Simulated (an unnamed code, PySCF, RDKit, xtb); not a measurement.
# Which structure has the formula CH4BrSiZn+?

Task: start from the formula CH4BrSiZn+ (charge +1), draw up candidate structures, narrow them down in stages, and characterise the one that lies lowest at 600 K.

Plan: many cheap relaxations first (GFN2-xTB), then density-functional screening, relaxation at B3LYP/6-31G*, vibrations and a final energy. The numbers are computed, not measured.

7 further runs of the same task are left out: 7 set aside as unsound or not needed.

## (1) Drawing up candidates

A program enumerates the bonding patterns with one Lewis structure each (two rings at most, one unusual centre or charged pair), with their diastereomers. O–O, O–halogen and N–halogen bonds and N–N–N chains are not drawn. That gives 17 candidates.

c030 [CH3][Zn][SiH+]Br; c117 C[Si+]([ZnH])Br; c130 [SiH3][Zn][CH+]Br; c138 [SiH2+][Zn][CH2]Br; c150 [SiH3][C+]([ZnH])Br; c315 [ZnH][CH2][SiH+]Br; c385 [CH2+][Si@H]([ZnH])Br; c425 [SiH3][CH+][Zn][Br]; c442 [ZnH][SiH2][CH+]Br; c444 [SiH2+][C@H]([ZnH])Br; c524 C[SiH+][Zn][Br]; c554 [ZnH][CH+][SiH2]Br; c656 [CH2+][Zn][SiH2]Br; c674 [CH2+][Zn-]([SiH2+])[Br]; c676 [ZnH][SiH+]CBr; c784 [SiH2+][CH2][Zn][Br]; c816 [CH2+][SiH2][Zn][Br].

Candidates are built by distance geometry, with a force field where one applies, in up to four conformers (letters a to d). 16 starts with atoms placed at random are added, to find patterns that the rules miss.

## (2) First filter: tight binding

All 60 starts are relaxed the same way. One of them, c931 (atoms placed at random), in full:

File start.xyz:

```xyz
8
c931
C     -1.841650    -0.860170    -0.018560
Br     0.774420    -1.731880     0.997010
Si    -1.124050     1.377150     1.029010
Zn     0.155280     1.039240    -1.626590
H     -1.027450    -1.510890     0.371540
H     -1.673830     0.624950    -0.888310
H      1.288630     0.361760    -0.075740
H      1.322070     0.755660    -1.081730
```

The run is started by

```bash
$ xtb start.xyz --gfn 2 --opt --chrg 1
```

Standard output, cut to the lines that bear on the results:

```text
* xtb version 6.7.1
[...]
          :  # basis functions                  32          :
[...]
          :  # electrons                        20          :
[...]
          :  Hamiltonian                  GFN2-xTB          :
[...]
          :  net charge                          1          :
          :  unpaired electrons                  0          :
[...]
   *** convergence criteria satisfied after 41 iterations ***
[...]
   *** GEOMETRY OPTIMIZATION CONVERGED AFTER 29 ITERATIONS ***
[...]
   *** convergence criteria satisfied after 3 iterations ***
[...]
         ::                     SUMMARY                     ::
         :::::::::::::::::::::::::::::::::::::::::::::::::::::
         :: total energy             -10.079271232185 Eh    ::
         :: gradient norm              0.000833342556 Eh/a0 ::
         :: HOMO-LUMO gap              2.484306742535 eV    ::
         ::.................................................::
         :: SCC energy               -10.153102069174 Eh    ::
         :: -> isotropic ES            0.127052186793 Eh    ::
         :: -> anisotropic ES         -0.004475769714 Eh    ::
         :: -> anisotropic XC         -0.013006945355 Eh    ::
         :: -> dispersion             -0.005028828814 Eh    ::
         :: repulsion energy           0.073830836989 Eh    ::
         :: add. restraining           0.000000000000 Eh    ::
         :: total charge               1.000000000000 e     ::
         :::::::::::::::::::::::::::::::::::::::::::::::::::::
[...]
        10        2.0000           -0.5581189             -15.1872 (HOMO)
        11                         -0.4668223             -12.7029 (LUMO)
[...]
          | TOTAL ENERGY              -10.079271232185 Eh   |
          | GRADIENT NORM               0.000833342556 Eh/α |
          | HOMO-LUMO GAP               2.484306742535 eV   |
           -------------------------------------------------
[...]
```

## (3) Distinct minima at GFN2-xTB

60 of the 60 relaxations converged; 27 ended on a minimum already found. 33 distinct structures remain, the lowest 22 here:

```csv
label,start,SMILES after,spin,energy (kcal/mol),note
c117a,drawn,C[Si+]([ZnH])Br,singlet,0.0,
c524d,drawn,C[SiH+][Zn][Br],singlet,0.6,
c524c,drawn,C[SiH+][Zn][Br],singlet,0.6,
c816a,drawn,[SiH2+][CH2][Zn][Br],singlet,10.8,bonds changed
c784d,drawn,[SiH2+][CH2][Zn][Br],singlet,10.8,
c784b,drawn,[SiH2+][CH2][Zn][Br],singlet,11.3,
c816b,drawn,[SiH2+][CH2][Zn][Br],singlet,11.3,bonds changed
c385a,drawn,[ZnH][CH2][SiH+]Br,singlet,13.6,bonds changed
c315a,drawn,[ZnH][CH2][SiH+]Br,singlet,14.1,
c030a,drawn,[CH3][Zn][SiH+]Br,singlet,14.3,
c676d,drawn and random,[CH2]1[SiH][ZnH][Br]1 ‡,singlet,22.7,bonds changed
c931,random,[BrH].[CH2]1[Si][ZnH]1 ‡,singlet,35.4,loosely bound
c241,random,[BrH].[CH2][SiH][Zn] ‡,singlet,38.9,loosely bound
c674c,drawn,[SiH2][Zn][CH2][Br] ‡,singlet,40.7,bonds changed
c442a,drawn and random,[SiH2][CH]1[ZnH][Br]1 ‡,singlet,41.8,bonds changed
c976,random,[H][H].[Si][CH2][Zn][Br] ‡,singlet,42.9,loosely bound
c138a,drawn and random,[SiH2][Zn][CH2][Br] ‡,singlet,43.0,
c073,random,[CH3][Br].[Si][ZnH] ‡,singlet,44.0,loosely bound
c579,random,[CH3][Br][SiH].[Zn] ‡,singlet,49.9,loosely bound
c867,random,[SiH3][CH]([Zn])[Br] ‡,singlet,50.5,
c080,random,[SiH][Br][CH2][ZnH] ‡,singlet,55.0,
c743,random,[BrH].[SiH][CH][H][Zn] ‡,singlet,58.3,fell apart
```

‡ marks the bonded skeleton alone, with all bonds drawn single: no Lewis structure was assigned that passes a check against the bond lengths.

## (4) Screening with a density functional

A choice of the minima (the low ones first, few conformers of a pattern, up to a cap) and the lowest that fell apart get a single point at r2SCAN-D4/def2-SVP on the tight-binding geometry, and one at HF/STO-3G for comparison. The lowest singlets are also tried as triplets at the same geometry (label ending in t). Within 25 kcal/mol but not screened, among others: c784b, c816b. The first, c117a:

File input.yaml:

```yaml
crystal:
  periodic: [false, false, false]
  atoms:
    - symbol: C
      position_ang: [-1.529827, -0.707881, -0.754684]
    - symbol: Br
      position_ang: [1.350557, -2.390246, -0.752937]
    - symbol: Si
      position_ang: [0.125330, -0.762143, 0.159243]
    - symbol: Zn
      position_ang: [1.119481, 0.576042, 2.033417]
    - symbol: H
      position_ang: [-2.377177, -0.669332, -0.068389]
    - symbol: H
      position_ang: [-1.601954, 0.180217, -1.385853]
    - symbol: H
      position_ang: [-1.659141, -1.580566, -1.399621]
    - symbol: H
      position_ang: [1.752460, 1.351128, 3.141981]
basis:
  gaussian:
    orbitals: def2-SVP
total_charge: 1
magnetization:
  spin_polarized: false
  initial_magnetization: 0
hamiltonian:
  xc: {name: r2SCAN}
  dispersion: d4
scf:
  lower_state_search: off
output:
  orbitals: {seedname: orbitals}
```

The run is started by

```bash
$ dft run input.yaml --threads 2 --pin off --max-ram 4350MiB --events-out events.jsonl --progress --plain --runs-dir runs
```

Standard output, cut to the lines that bear on the results:

```text
Warning: RAYON_NUM_THREADS=2 ignored (pool sized by the plan → 2); use --threads N
Functional definition: r2SCAN
  name "r2SCAN"
[...]
1289 factors; their error is unknown
[...]
mean field -127418.49662188 eV, -4682.5433834949 hartree, gradient 7.6e-6 eV, S^2 0.000000; 0 other end points of the search recorded, 0 dependent functions left out
reference -127418.49663724 eV, -4682.5433840595 hartree; 44, 44 occupied and 71, 71 virtual orbitals, 1289 factors
Total energy: -127418.53892020 eV, -4682.5449379296 hartree
Checks for a lower state left out: stability, starts, cluster_reference, orbital_swaps, neighbouring_geometries, increment
```

It took 2.9 s on 2 threads of Arm Neoverse V2, shared host.

Relative energies in kcal/mol, each column from its lowest structure that stays in one piece:

| label | SMILES | spin | GFN2-xTB | HF/STO-3G | r2SCAN-D4/def2-SVP |
| --- | --- | --- | --- | --- | --- |
| c524c | C[SiH+][Zn][Br] | singlet | 0.6 | 6.0 | 0.0 |
| c524d | C[SiH+][Zn][Br] | singlet | 0.6 | 0.0 | 0.9 |
| c784d | [SiH2+][CH2][Zn][Br] | singlet | 10.8 | 21.9 | 3.1 |
| c816a | [SiH2+][CH2][Zn][Br] | singlet | 10.8 | 21.5 | 3.2 |
| c117a | C[Si+]([ZnH])Br | singlet | 0.0 | 38.6 | 3.5 |
| c385a | [ZnH][CH2][SiH+]Br | singlet | 13.6 | 60.1 | 8.7 |
| c030a | [CH3][Zn][SiH+]Br | singlet | 14.3 | 29.8 | 14.4 |
| c315a | [ZnH][CH2][SiH+]Br | singlet | 14.1 | 79.5 | 21.9 |
| c676d | [CH2]1[SiH][ZnH][Br]1 ‡ | singlet | 22.7 | 73.0 | 53.5 |
| c524ct | C[SiH+][Zn][Br] | triplet | – | – | 54.3 |
| c784dt | [SiH2+][CH2][Zn][Br] | triplet | – | – | 80.0 |
| c743 | [BrH].[SiH][CH][H][Zn] ‡ | singlet | 58.3 | 201.2 | 115.7 |

‡ marks the bonded skeleton alone, with all bonds drawn single: no Lewis structure was assigned that passes a check against the bond lengths.

Measured from c524c, GFN2-xTB misplaces c676d by 31 kcal/mol against r2SCAN-D4/def2-SVP, so minima dropped on its energies alone could hide the lowest isomer.

## (5) Patterns that tight binding lost

Some ordinary bonding patterns rearranged or fell apart under GFN2-xTB. Their starts are relaxed at r2SCAN-D4/def2-SVP instead (label ending in r). The first, c676ar:

File input.yaml:

```yaml
crystal:
  periodic: [false, false, false]
  atoms:
    - symbol: C
      position_ang: [1.035191, -0.605773, 0.579964]
    - symbol: Br
      position_ang: [0.168726, -0.955504, 2.306670]
    - symbol: Si
      position_ang: [-0.377701, -0.183641, -0.573602]
    - symbol: Zn
      position_ang: [-2.739606, -0.205580, -0.471786]
    - symbol: H
      position_ang: [-4.067193, -0.703411, 0.248701]
    - symbol: H
      position_ang: [-0.066357, -0.065124, -1.982461]
    - symbol: H
      position_ang: [1.743965, 0.202300, 0.620521]
    - symbol: H
      position_ang: [1.489609, -1.511111, 0.192592]
basis:
  gaussian: {orbitals: def2-SVP}
total_charge: 1
relax: {f_tol: 0.01}
output: {orbitals: {seedname: orbitals}}
hamiltonian: {xc: r2scan, dispersion: d4}
scf: {lower_state_search: off}
```

The run is started by

```bash
$ dft run input.yaml --threads 2 --pin off --max-ram 4350MiB --events-out events.jsonl --progress --plain --runs-dir runs
```

Standard output, cut to the lines that bear on the results:

```text
Warning: RAYON_NUM_THREADS=2 ignored (pool sized by the plan → 2); use --threads N
[...]
Functional definition: r2SCAN
  name "r2SCAN"
[...]
1289 factors; their error is unknown
[...]
mean field -127415.82070875 eV, -4682.4450455014 hartree, gradient 5.2e-6 eV, S^2 0.000000; 0 other end points of the search recorded, 0 dependent functions left out
[...]
reference -127415.82072355 eV, -4682.4450460454 hartree; 44, 44 occupied and 71, 71 virtual orbitals, 1289 factors
[...]
Atom 4 at    -4.139653     0.304315     0.444111 Å, force     0.000819     0.000510    -0.000582 eV/Å
Atom 5 at     0.041622    -1.089577    -1.921842 Å, force     0.000731    -0.001098    -0.000251 eV/Å
Atom 6 at     0.935055     0.259003     1.445827 Å, force     0.000389     0.000004     0.001494 eV/Å
Atom 7 at     2.043194    -0.354053     0.110700 Å, force     0.001031     0.000364     0.000452 eV/Å
Dipole moment:     0.334272     0.400890    -0.270995 e Å
Checks for a lower state left out: stability, starts, cluster_reference, orbital_swaps, neighbouring_geometries, increment
```

Wall time 2.1 min (2 threads of Arm Neoverse V2, shared host).

Energies at r2SCAN-D4/def2-SVP after that relaxation, from the lowest structure of the screen (which was not relaxed at this level):

```
 label                   SMILES     spin  energy (kcal/mol)
c676ar  [ZnH][SiH]1[CH2][Br]1 ‡  singlet               33.9
```

‡ marks the bonded skeleton alone, with all bonds drawn single: no Lewis structure was assigned that passes a check against the bond lengths.

## (6) Refinement at B3LYP/6-31G*

6 candidates are relaxed at B3LYP/6-31G* (chosen among the lowest in one piece). The first, c524c:

File input.yaml:

```yaml
crystal:
  periodic: [false, false, false]
  atoms:
    - {symbol: C, position_ang: [1.309814, -1.518437, -0.579214]}
    - {symbol: Br, position_ang: [5.367249, -4.788417, 2.656857]}
    - {symbol: Si, position_ang: [2.419570, -1.507328, 0.937307]}
    - {symbol: Zn, position_ang: [3.919598, -3.400583, 1.675349]}
    - {symbol: H, position_ang: [0.258166, -1.459400, -0.290301]}
    - {symbol: H, position_ang: [1.509517, -0.652559, -1.214166]}
    - {symbol: H, position_ang: [1.427985, -2.412170, -1.195366]}
    - {symbol: H, position_ang: [2.320316, -0.254015, 1.692562]}
basis:
  gaussian: {orbitals: 6-31G_st_-spherical.json}
relax: {f_tol: 0.003}
scf: {lower_state_search: "off"}
hamiltonian: {xc: {name: B3LYP}}
total_charge: 1
```

The basis set 6-31G* is read from a file made from the Basis Set Exchange's data (not shown).

The run is started by

```bash
$ dft run input.yaml --threads 2 --pin off --max-ram 4350MiB --events-out events.jsonl --progress --plain --runs-dir runs
```

Standard output, cut to the lines that bear on the results:

```text
Warning: RAYON_NUM_THREADS=2 ignored (pool sized by the plan → 2); use --threads N
[...]
Functional definition: B3LYP
  name "B3LYP"
[...]
1153 factors; integrals over basis functions are off by at most 4.2e-4 eV
[...]
mean field -127424.08269031 eV, -4682.7486677236 hartree, gradient 4.8e-6 eV, S^2 0.000000; 0 other end points of the search recorded, 0 dependent functions left out
[...]
Atom 4 at     0.306077    -1.431851    -0.263403 Å, force     0.001122     0.000029     0.001101 eV/Å
Atom 5 at     1.602621    -0.712094    -1.197374 Å, force     0.000119    -0.001211     0.000661 eV/Å
Atom 6 at     1.448785    -2.495977    -1.140246 Å, force    -0.000460     0.000353    -0.000444 eV/Å
Atom 7 at     2.265645    -0.259032     1.701000 Å, force     0.000456    -0.000580    -0.000346 eV/Å
Dipole moment:    -1.437466     1.526204    -0.860427 e Å
Checks for a lower state left out: stability, starts, cluster_reference, orbital_swaps, neighbouring_geometries, increment
```

It took 42 s on 2 threads of Arm Neoverse V2, shared host.

Energy change by step (eV): 0.0000, -0.1153, -0.1231, -0.1254, -0.1283, -0.1288, -0.1289, -0.1289, -0.1289, -0.1289, -0.1289, -0.1289.

After the run. Bond lengths: C1–Si3 1.847 Å, Br2–Zn4 2.190 Å, Si3–Zn4 2.363 Å, C1–H5 1.102 Å, C1–H6 1.102 Å, C1–H7 1.092 Å, Si3–H8 1.485 Å. Angles: C1–Si3–Zn4 127.8°, Br2–Zn4–Si3 179.4°, C1–Si3–H8 111.9°, Zn4–Si3–H8 120.3°, Si3–C1–H5 109.1°, Si3–C1–H6 109.2°, Si3–C1–H7 114.1°, H5–C1–H6 105.3°, H5–C1–H7 109.4°, H6–C1–H7 109.4°.

## (7) After refinement

```csv
label,spin,r2SCAN-D4/def2-SVP (kcal/mol),"B3LYP/6-31G*, relaxed (kcal/mol)",time,note
c524c,singlet,0.0,0.0,42 s,
c524d,singlet,0.9,0.0,35 s,same minimum as c524c
c784d,singlet,3.1,0.6,34 s,
c816a,singlet,3.2,0.6,31 s,same minimum as c784d
c117a,singlet,3.5,8.3,28 s,
c385a,singlet,8.7,12.1,29 s,
```

c524c: Bond lengths: C1–Si3 1.847 Å, Br2–Zn4 2.190 Å, Si3–Zn4 2.363 Å, C1–H5 1.102 Å, C1–H6 1.102 Å, C1–H7 1.092 Å, Si3–H8 1.485 Å. Angles: C1–Si3–Zn4 127.8°, Br2–Zn4–Si3 179.4°, C1–Si3–H8 111.9°, Zn4–Si3–H8 120.3°, Si3–C1–H5 109.1°, Si3–C1–H6 109.2°, Si3–C1–H7 114.1°, H5–C1–H6 105.3°, H5–C1–H7 109.4°, H6–C1–H7 109.4°.

c524d: Bond lengths: C1–Si3 1.847 Å, Br2–Zn4 2.189 Å, Si3–Zn4 2.363 Å, C1–H5 1.102 Å, C1–H6 1.102 Å, C1–H7 1.092 Å, Si3–H8 1.485 Å. Angles: C1–Si3–Zn4 127.7°, Br2–Zn4–Si3 179.6°, C1–Si3–H8 111.9°, Zn4–Si3–H8 120.4°, Si3–C1–H5 109.2°, Si3–C1–H6 109.1°, Si3–C1–H7 114.1°, H5–C1–H6 105.3°, H5–C1–H7 109.4°, H6–C1–H7 109.4°.

c784d: Bond lengths: C1–Si3 1.776 Å, C1–Zn4 1.988 Å, Br2–Zn4 2.194 Å, Si3–H5 1.473 Å, Si3–H6 1.473 Å, C1–H7 1.096 Å, C1–H8 1.096 Å. Angles: Si3–C1–Zn4 110.0°, C1–Zn4–Br2 178.6°, C1–Si3–H5 120.9°, C1–Si3–H6 121.0°, Si3–C1–H7 114.2°, Si3–C1–H8 114.2°, Zn4–C1–H7 102.5°, Zn4–C1–H8 102.5°, H5–Si3–H6 117.7°, H7–C1–H8 112.0°.

c816a: Bond lengths: C1–Si3 1.776 Å, C1–Zn4 1.988 Å, Br2–Zn4 2.194 Å, C1–H5 1.096 Å, C1–H6 1.096 Å, Si3–H7 1.473 Å, Si3–H8 1.473 Å. Angles: Si3–C1–Zn4 110.0°, C1–Zn4–Br2 178.6°, C1–Si3–H7 120.9°, C1–Si3–H8 121.0°, Si3–C1–H5 114.2°, Si3–C1–H6 114.2°, Zn4–C1–H5 102.5°, Zn4–C1–H6 102.5°, H7–Si3–H8 117.7°, H5–C1–H6 112.0°.

## (8) Harmonic analysis of the finalists

The lowest few in one piece go on as finalists (c385a drops out). Harmonic vibrations at B3LYP/6-31G* test each finalist and give the zero-point energy and the thermal terms. The first, c524c:

File input.yaml:

```yaml
crystal:
  periodic: [false, false, false]
  atoms:
    - {symbol: C, position_ang: [1.358321, -1.576002, -0.558226]}
    - {symbol: Br, position_ang: [5.240369, -4.777128, 2.451497]}
    - {symbol: Si, position_ang: [2.420271, -1.532443, 0.952314]}
    - {symbol: Zn, position_ang: [3.890126, -3.208382, 1.737465]}
    - {symbol: H, position_ang: [0.306077, -1.431851, -0.263403]}
    - {symbol: H, position_ang: [1.602621, -0.712094, -1.197374]}
    - {symbol: H, position_ang: [1.448785, -2.495977, -1.140246]}
    - {symbol: H, position_ang: [2.265645, -0.259032, 1.701000]}
basis:
  gaussian: {orbitals: 6-31G_st_-spherical.json}
total_charge: 1
hamiltonian: {xc: {name: B3LYP}}
scf: {lower_state_search: "off"}
phonons: {}
```

The basis set 6-31G* is read from a file made from the Basis Set Exchange's data (not shown).

The run is started by

```bash
$ dft run input.yaml --threads 2 --pin off --max-ram 4350MiB --events-out events.jsonl --progress --plain --runs-dir runs
```

Standard output, cut to the lines that bear on the results:

```text
Warning: RAYON_NUM_THREADS=2 ignored (pool sized by the plan → 2); use --threads N
Functional definition: B3LYP
  name "B3LYP"
[...]
1153 factors; integrals over basis functions are off by at most 4.3e-4 eV
[...]
mean field -127424.21161646 eV, -4682.7534056720 hartree, gradient 4.8e-6 eV, S^2 0.000000; 0 other end points of the search recorded, 0 dependent functions left out
[...]
Atom 6 at     1.448785    -2.495977    -1.140246 Å, force    -0.000456     0.000369    -0.000435 eV/Å
Atom 7 at     2.265645    -0.259032     1.701000 Å, force     0.000460    -0.000577    -0.000349 eV/Å
Dipole moment:    -1.437466     1.526204    -0.860427 e Å
Vibrations: 39.59 43.35 69.27 157.97 243.20 375.90 432.25 654.85 690.26 755.35 937.85 1318.90 1440.49 1441.28 2285.43 3014.42 3065.19 3166.53 cm⁻¹, zero-point energy 1.248029 eV
Checks for a lower state left out: stability, starts, cluster_reference, orbital_swaps, neighbouring_geometries, increment
```

Run time: 2.5 min. Hardware: 2 threads of Arm Neoverse V2, shared host.

## (9) Thermal terms of the finalists

At 600 K and 1 atm, ideal gas, rigid rotor and harmonic oscillator:

```
label                SMILES     spin  point group  lowest mode (cm⁻¹)  zero-point (kcal/mol)  G − E (kcal/mol)
c524c       C[SiH+][Zn][Br]  singlet           Cs                  40                   28.8             -23.9
c784d  [SiH2+][CH2][Zn][Br]  singlet           Cs                  40                   27.6             -23.6
c117a       C[Si+]([ZnH])Br  singlet           C1                  2i                   27.8             -22.9
```

Chiral structures get −RT ln 2 for their mirror image.

c117a keeps an imaginary mode, a small one that points to a nearly free motion; the harmonic terms are rough for it.

## (10) The final energy

Single points at CCSD(T)/def2-SVP + MP2/def2-TZVPP - MP2/def2-SVP on the refined geometries decide the order.

c524c, CCSD(T)/def2-SVP:

Changes to input.yaml since step 8:

```diff
@@ -12,6 +12,4 @@
 basis:
-  gaussian: {orbitals: 6-31G_st_-spherical.json}
+  gaussian: {orbitals: def2-SVP}
+correlation: {method: ccsd_t, frozen_orbitals: {Zn: 5, Br: 9, H: 0, C: 1, Si: 5}}
 total_charge: 1
-hamiltonian: {xc: {name: B3LYP}}
-scf: {lower_state_search: "off"}
-phonons: {}
```

The run is started by

```bash
$ dft run input.yaml --threads 2 --pin off --max-ram 4350MiB --events-out events.jsonl --progress --plain --runs-dir runs
```

Standard output, cut to the lines that bear on the results:

```text
Warning: RAYON_NUM_THREADS=2 ignored (pool sized by the plan → 2); use --threads N
Functional definition: HF
  name "HF"
[...]
1123 factors; integrals over basis functions are off by at most 1.5e-3 eV
[...]
mean field -127307.55587459 eV, -4678.4663862305 hartree, gradient 7.3e-6 eV, S^2 0.000000; 0 other end points of the search recorded, 0 dependent functions left out
20 core orbitals not correlated, not the lowest: weight in the atoms' cores, before any rotation towards them, 1.000 or more for the frozen orbitals, at most 0.000 for the correlated occupied ones
reference -127307.55587459 eV, -4678.4663862305 hartree; 24, 24 occupied and 71, 71 virtual orbitals, 1123 factors
second order -22.10801295 eV of doubles, -0.00000000 eV of singles
cycle   1  -21.54428910 eV  change    5.6e-1 eV  update   1.2e-1
[...]
cycle  12  -22.29933470 eV  change   -3.0e-6 eV  update   8.3e-6
perturbative correction -0.62137896 eV, -0.0228352555 hartree
Total energy: -127330.47658825 eV, -4679.3087069214 hartree
```

Wall time 26 s (2 threads of Arm Neoverse V2, shared host).

## (11) c524c at MP2/def2-TZVPP

Changes to input.yaml since step 10:

```diff
@@ -12,4 +12,7 @@
 basis:
-  gaussian: {orbitals: def2-SVP}
-correlation: {method: ccsd_t, frozen_orbitals: {Zn: 5, Br: 9, H: 0, C: 1, Si: 5}}
+  gaussian:
+    orbitals: def2-TZVPP
 total_charge: 1
+correlation:
+  method: mp2
+  frozen_orbitals: {Zn: 5, Br: 9, H: 0, C: 1, Si: 5}
```

The run is started by

```bash
$ dft run input.yaml --threads 2 --pin off --max-ram 4350MiB --events-out events.jsonl --progress --plain --runs-dir runs
```

Standard output, cut to the lines that bear on the results:

```text
Warning: RAYON_NUM_THREADS=2 ignored (pool sized by the plan → 2); use --threads N
Functional definition: HF
  name "HF"
[...]
1511 factors; integrals over basis functions are off by at most 1.0e-3 eV
[...]
mean field -127326.77219117 eV, -4679.1725728395 hartree, gradient 3.3e-6 eV, S^2 0.000000; 0 other end points of the search recorded, 0 dependent functions left out
20 core orbitals not correlated, not the lowest: weight in the atoms' cores, before any rotation towards them, 1.000 or more for the frozen orbitals, at most 0.000 for the correlated occupied ones
reference -127326.77219117 eV, -4679.1725728395 hartree; 24, 24 occupied and 197, 197 virtual orbitals, 1511 factors
second order -37.15076878 eV of doubles, -0.00000000 eV of singles
Total energy: -127363.92295995 eV, -4680.5378384106 hartree
```

Wall time 9 s (2 threads of Arm Neoverse V2, shared host); peak memory 0.62 GiB.

[end of part 1 of 2]
